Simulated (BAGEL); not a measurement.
# HF/6-31G(d) (density fitting with cc-pvqz-jkfit, spherical functions) run of CH7NOSi (SMILES OCN[SiH3])

Aim: the vertical singlet–triplet gap of CH7NOSi at HF/6-31G* (density fitting with cc-pvqz-jkfit, spherical functions), from 2 runs. 

Program for the calculation: BAGEL 1.2.2.

### 1 The system as given

CH7NOSi: 11 atoms, total charge 0, spin state singlet. SMILES: `OCN[SiH3]`. The shape is that of a PBE0-D4/def2-TZVP optimisation. This is one conformer, not always the lowest.

Bond lengths: O1–C2 1.405 Å, C2–N3 1.432 Å, N3–Si4 1.720 Å, O1–H5 0.962 Å, C2–H6 1.095 Å, C2–H7 1.100 Å, N3–H8 1.009 Å, Si4–H9 1.487 Å, Si4–H10 1.492 Å, Si4–H11 1.485 Å. Some angles: O1–C2–N3 112.6°, C2–N3–Si4 124.6°, O1–C2–H6 104.7°, O1–C2–H7 111.2°, N3–C2–H6 112.6°, N3–C2–H7 107.8°, C2–O1–H5 107.2°, C2–N3–H8 113.6°, Si4–N3–H8 119.4°, N3–Si4–H9 108.0°.

### 2 A single-point energy at HF/6-31G(d) (density fitting with cc-pvqz-jkfit, spherical functions)

Contents of calc.json:

```json
{ "bagel" : [

{
  "title" : "molecule",
  "basis" : "6-31gs.json",
  "df_basis" : "cc-pvqz-jkfit",
  "angstrom" : true,
  "geometry" : [
    { "atom" : "O", "xyz" : [      -1.208000,       1.808500,      -0.668400 ] },
    { "atom" : "C", "xyz" : [      -0.009800,       1.197800,      -0.260600 ] },
    { "atom" : "N", "xyz" : [       0.021500,      -0.204300,      -0.552200 ] },
    { "atom" : "Si", "xyz" : [       0.472500,      -1.425900,       0.571200 ] },
    { "atom" : "H", "xyz" : [      -1.930700,       1.291100,      -0.299300 ] },
    { "atom" : "H", "xyz" : [       0.776900,       1.753100,      -0.781300 ] },
    { "atom" : "H", "xyz" : [       0.150800,       1.320600,       0.820400 ] },
    { "atom" : "H", "xyz" : [       0.033200,      -0.410500,      -1.539700 ] },
    { "atom" : "H", "xyz" : [      -0.212700,      -1.140500,       1.860100 ] },
    { "atom" : "H", "xyz" : [       1.934400,      -1.515500,       0.858100 ] },
    { "atom" : "H", "xyz" : [       0.037100,      -2.731600,       0.012700 ] }
  ]
},

{
  "title" : "hf"
},

{
  "title" : "print",
  "file" : "orbitals.molden",
  "orbitals" : true
}

]}
```

The basis set 6-31G* is read from a file made from the Basis Set Exchange's data (not shown).

Command:

```sh
$ BAGEL_NUM_THREADS=1 BAGEL calc.json > calc.out
```

Log:

```text
* using 1 threads per process

  ===============================================================
  ===============================================================

  *** Geometry ***

  { "atom" : "O", "xyz" : [     -2.282789,      3.417570,     -1.263093 ] },
  { "atom" : "C", "xyz" : [     -0.018519,      2.263514,     -0.492463 ] },
  { "atom" : "N", "xyz" : [      0.040629,     -0.386071,     -1.043507 ] },
  { "atom" : "Si", "xyz" : [      0.892896,     -2.694560,      1.079412 ] },
  { "atom" : "H", "xyz" : [     -3.648494,      2.439825,     -0.565595 ] },
  { "atom" : "H", "xyz" : [      1.468128,      3.312879,     -1.476443 ] },
  { "atom" : "H", "xyz" : [      0.284971,      2.495572,      1.550331 ] },
  { "atom" : "H", "xyz" : [      0.062739,     -0.775733,     -2.909611 ] },
  { "atom" : "H", "xyz" : [     -0.401945,     -2.155233,      3.515080 ] },
  { "atom" : "H", "xyz" : [      3.655486,     -2.863880,      1.621574 ] },
  { "atom" : "H", "xyz" : [      0.070109,     -5.161976,      0.024000 ] },

  Number of auxiliary basis functions:      823

  Since a DF basis is specified, we compute 2- and 3-index integrals:
    o Being stored without compression. Storage requirement is 0.036 GB

  Number of basis functions:       74
  Number of electrons      :       42

    * METHOD: MOLECULE                             0.54

  *** RHF ***

  === Nuclear Repulsion ===
   173.7281603865

      * DIIS with orbital gradients will be used.

  === RHF iteration (6-31gs.json) ===
      0       -459.94373519          0.02228482           0.08
      1       -460.10320142          0.01214663           0.07
      2       -460.16158301          0.00170130           0.07
      3       -460.16320202          0.00020785           0.08
      4       -460.16322989          0.00008717           0.07
      5       -460.16323396          0.00002528           0.07
      6       -460.16323449          0.00000717           0.07
      7       -460.16323453          0.00000222           0.07
      8       -460.16323454          0.00000057           0.07
      9       -460.16323454          0.00000020           0.08
     10       -460.16323454          0.00000009           0.08
     11       -460.16323454          0.00000003           0.07
     12       -460.16323454          0.00000001           0.07
     13       -460.16323454          0.00000000           0.07
    * SCF iteration converged.

    * Permanent dipole moment:
           (   -0.119125,     0.416529,    -0.057090) a.u.

    * METHOD: HF                                   1.23

    * METHOD: PRINT                                0.01

  ===============================================================
```

Run time: 2 s. Hardware: 1 thread of Intel Xeon 6975P-C (Granite Rapids), shared host; peak memory 0.15 GiB.

### 3 The triplet

Contents of input.json:

```json
{ "bagel": [

{
  "title": "molecule",
  "basis": "6-31gs.json",
  "df_basis": "cc-pvqz-jkfit",
  "angstrom": true,
  "geometry": [
    { "atom": "O", "xyz": [      -1.208000,       1.808500,      -0.668400 ] },
    { "atom": "C", "xyz": [      -0.009800,       1.197800,      -0.260600 ] },
    { "atom": "N", "xyz": [       0.021500,      -0.204300,      -0.552200 ] },
    { "atom": "Si", "xyz": [       0.472500,      -1.425900,       0.571200 ] },
    { "atom": "H", "xyz": [      -1.930700,       1.291100,      -0.299300 ] },
    { "atom": "H", "xyz": [       0.776900,       1.753100,      -0.781300 ] },
    { "atom": "H", "xyz": [       0.150800,       1.320600,       0.820400 ] },
    { "atom": "H", "xyz": [       0.033200,      -0.410500,      -1.539700 ] },
    { "atom": "H", "xyz": [      -0.212700,      -1.140500,       1.860100 ] },
    { "atom": "H", "xyz": [       1.934400,      -1.515500,       0.858100 ] },
    { "atom": "H", "xyz": [       0.037100,      -2.731600,       0.012700 ] }
  ]
},

{ "title": "uhf", "nopen": 2 },

{ "title": "print", "file": "orbitals.molden", "orbitals": true }

]}
```

The basis set 6-31G* is read from a file made from the Basis Set Exchange's data (not shown).

Command:

```sh
$ BAGEL_NUM_THREADS=1 BAGEL input.json > input.out
```

Log:

```text
* using 1 threads per process

  ===============================================================
  ===============================================================

  *** Geometry ***

  { "atom" : "O", "xyz" : [     -2.282789,      3.417570,     -1.263093 ] },
  { "atom" : "C", "xyz" : [     -0.018519,      2.263514,     -0.492463 ] },
  { "atom" : "N", "xyz" : [      0.040629,     -0.386071,     -1.043507 ] },
  { "atom" : "Si", "xyz" : [      0.892896,     -2.694560,      1.079412 ] },
  { "atom" : "H", "xyz" : [     -3.648494,      2.439825,     -0.565595 ] },
  { "atom" : "H", "xyz" : [      1.468128,      3.312879,     -1.476443 ] },
  { "atom" : "H", "xyz" : [      0.284971,      2.495572,      1.550331 ] },
  { "atom" : "H", "xyz" : [      0.062739,     -0.775733,     -2.909611 ] },
  { "atom" : "H", "xyz" : [     -0.401945,     -2.155233,      3.515080 ] },
  { "atom" : "H", "xyz" : [      3.655486,     -2.863880,      1.621574 ] },
  { "atom" : "H", "xyz" : [      0.070109,     -5.161976,      0.024000 ] },

  Number of auxiliary basis functions:      823

  Since a DF basis is specified, we compute 2- and 3-index integrals:
    o Being stored without compression. Storage requirement is 0.036 GB

  Number of basis functions:       74
  Number of electrons      :       42

    * METHOD: MOLECULE                             0.54

  *** Open-shell HF ***

  === Nuclear Repulsion ===
   173.7281603865

      * DIIS with orbital gradients will be used.

  === UHF iteration (6-31gs.json) ===
      0       -459.62988817          0.04242296           0.16
      1       -459.80804945          0.02892793           0.17
      2       -459.88017179          0.01727121           0.16
      3       -459.91988717          0.00330578           0.16
      4       -459.92909374          0.00157920           0.16
      5       -459.93105060          0.00083476           0.16
      6       -459.93192339          0.00030780           0.16
      7       -459.93208688          0.00016866           0.16
      8       -459.93216687          0.00010558           0.17
      9       -459.93219040          0.00003576           0.16
     10       -459.93219338          0.00001953           0.16
     11       -459.93219501          0.00001131           0.16
     12       -459.93219547          0.00000596           0.16
     13       -459.93219565          0.00000310           0.16
     14       -459.93219569          0.00000177           0.16
     15       -459.93219570          0.00000105           0.17
     16       -459.93219570          0.00000057           0.17
     17       -459.93219571          0.00000030           0.16
     18       -459.93219571          0.00000019           0.16
     19       -459.93219571          0.00000010           0.16
     20       -459.93219571          0.00000006           0.16
     21       -459.93219571          0.00000004           0.16
     22       -459.93219571          0.00000002           0.16
     23       -459.93219571          0.00000001           0.16
     24       -459.93219571          0.00000001           0.16
    * SCF iteration converged.

    * S^2 (UHF) is 2.0145

    * Permanent dipole moment:
           (    0.549652,    -1.254047,     0.631198) a.u.

    * METHOD: UHF                                  4.26

    * METHOD: PRINT                                0.01

  ===============================================================
```

Wall time 5.1 s (1 thread of Intel Xeon 6975P-C (Granite Rapids), shared host); peak memory 0.15 GiB.

### 4 Summary of results

Level: HF/6-31G* (density fitting with cc-pvqz-jkfit, spherical functions).

| quantity | value |
| --- | --- |
| singlet: total energy | -460.16323 Eh |
| singlet: dipole moment | 1.11 D |
| singlet: HOMO energy | -10.54 eV |
| singlet: LUMO energy | 4.01 eV |
| singlet: HOMO–LUMO gap | 14.55 eV |
| triplet: total energy | -459.93220 Eh |
| triplet: dipole moment | 3.83 D |
| triplet: ⟨S²⟩ | 2.014 |
| vertical energy of the triplet above the singlet | 6.287 eV |

**Reading.** At this shape the triplet lies 6.29 eV (145 kcal/mol) above the singlet.
